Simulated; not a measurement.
**Th2IrSi3 (Th2Si3Ir-type): a single-point run**

Wanted: a converged single-point run for Th2IrSi3 (Th2Si3Ir-type), and a check of what comes out. The structure is shown as the input types it.

Program: an electronic-structure code. Level of theory: DFT PBE, scalar-relativistic, plane waves, PAW. These are calculated values, not measurements.

## 1. Starting point

Symmetry: Imm2, No. 44, orthorhombic system. Conventional cell: a = 4.115 Å, b = 4.235 Å, c = 14.254 Å, α = 90.00°, β = 90.00°, γ = 90.00°. Ir (site symmetry mm2) has 3 Si at 2.37 to 2.41 Å as nearest neighbours. Si (site symmetry mm2) is surrounded by 1 Si at 2.38 Å and 2 Ir at 2.41 Å and 6 Th at 3.16 to 3.18 Å. Si (site symmetry mm2) is surrounded by 1 Ir at 2.37 Å and 2 Si at 2.40 Å and 6 Th at 3.16 to 3.22 Å. Si (site symmetry mm2) has 3 Si at 2.38 to 2.40 Å and 6 Th at 3.16 to 3.18 Å as nearest neighbours. Around Th (site symmetry mm2) lie 8 Si at 3.16 Å and 4 Ir at 3.21 Å. Around Th (site symmetry mm2) lie 2 Ir at 3.11 Å and 10 Si at 3.18 to 3.22 Å.

As a file:

```
CELL_PARAMETERS angstrom
-2.05756 2.11770 7.12707
2.05756 -2.11770 7.12707
2.05756 2.11770 -7.12707
ATOMIC_POSITIONS crystal
Ir 0.16459 0.66459 0.50000
Si 0.58438 0.58438 0.00000
Si 0.33079 0.83079 0.50000
Si 0.41713 0.41713 0.00000
Th 0.75230 0.25230 0.50000
Th 0.00081 0.00081 0.00000
```

## 2. Running it

Input file input.yaml:

```yaml
crystal:
  lattice:
    - [-2.0575602312, 2.117695963, 7.1270669372]
    - [2.0575602312, -2.117695963, 7.1270669372]
    - [2.0575602312, 2.117695963, -7.1270669372]
  atoms:
    - { symbol: Ir, position: [0.1645924465, 0.6645924465, 0.5] }
    - { symbol: Si, position: [0.5843794349, 0.5843794349, 0.0] }
    - { symbol: Si, position: [0.3307906194, 0.8307906194, 0.5] }
    - { symbol: Si, position: [0.4171277453, 0.4171277453, 0.0] }
    - { symbol: Th, position: [0.7522975836, 0.2522975836, 0.5] }
    - { symbol: Th, position: [0.0008131803, 0.0008131803, 0.0] }
basis:
  ecutwfc: 420
  ecutrho_ratio: 4
kpoints:
  mp_grid: { grid: [8, 8, 8] }
hamiltonian:
  xc: pbe
scf:
  occupations: { method: gaussian, width: 0.05 }
  convergence: { dr2_threshold: -1.0e-06 }
  max_iter: 100
output:
  forces: true
  stress: true
```

Launch:

```bash
> dft run input.yaml --threads 8 --pin off --max-ram 12288MiB --backend cpu --events-out ev --progress --plain --runs-dir out
```

Log:

```text
Error: invalid value for `scf.convergence.dr2_threshold`: must be finite and > 0; got -0.000001 eV
```

Wall time 0.02 s (8 threads of Arm Neoverse V1, shared host); peak memory 0.03 GiB.

## 3. What went wrong

The run ended at the input check. Its message: «invalid value for `scf.convergence.dr2_threshold`: must be finite and > 0; got -0.000001 eV»

A value lies outside the range that the key allows.

Remedy: choose a value inside the allowed range.

## 4. Outcome

| quantity | value |
| --- | --- |
| ending | refused |
| cause | value out of range |

What this shows: Nothing from this run should be quoted.
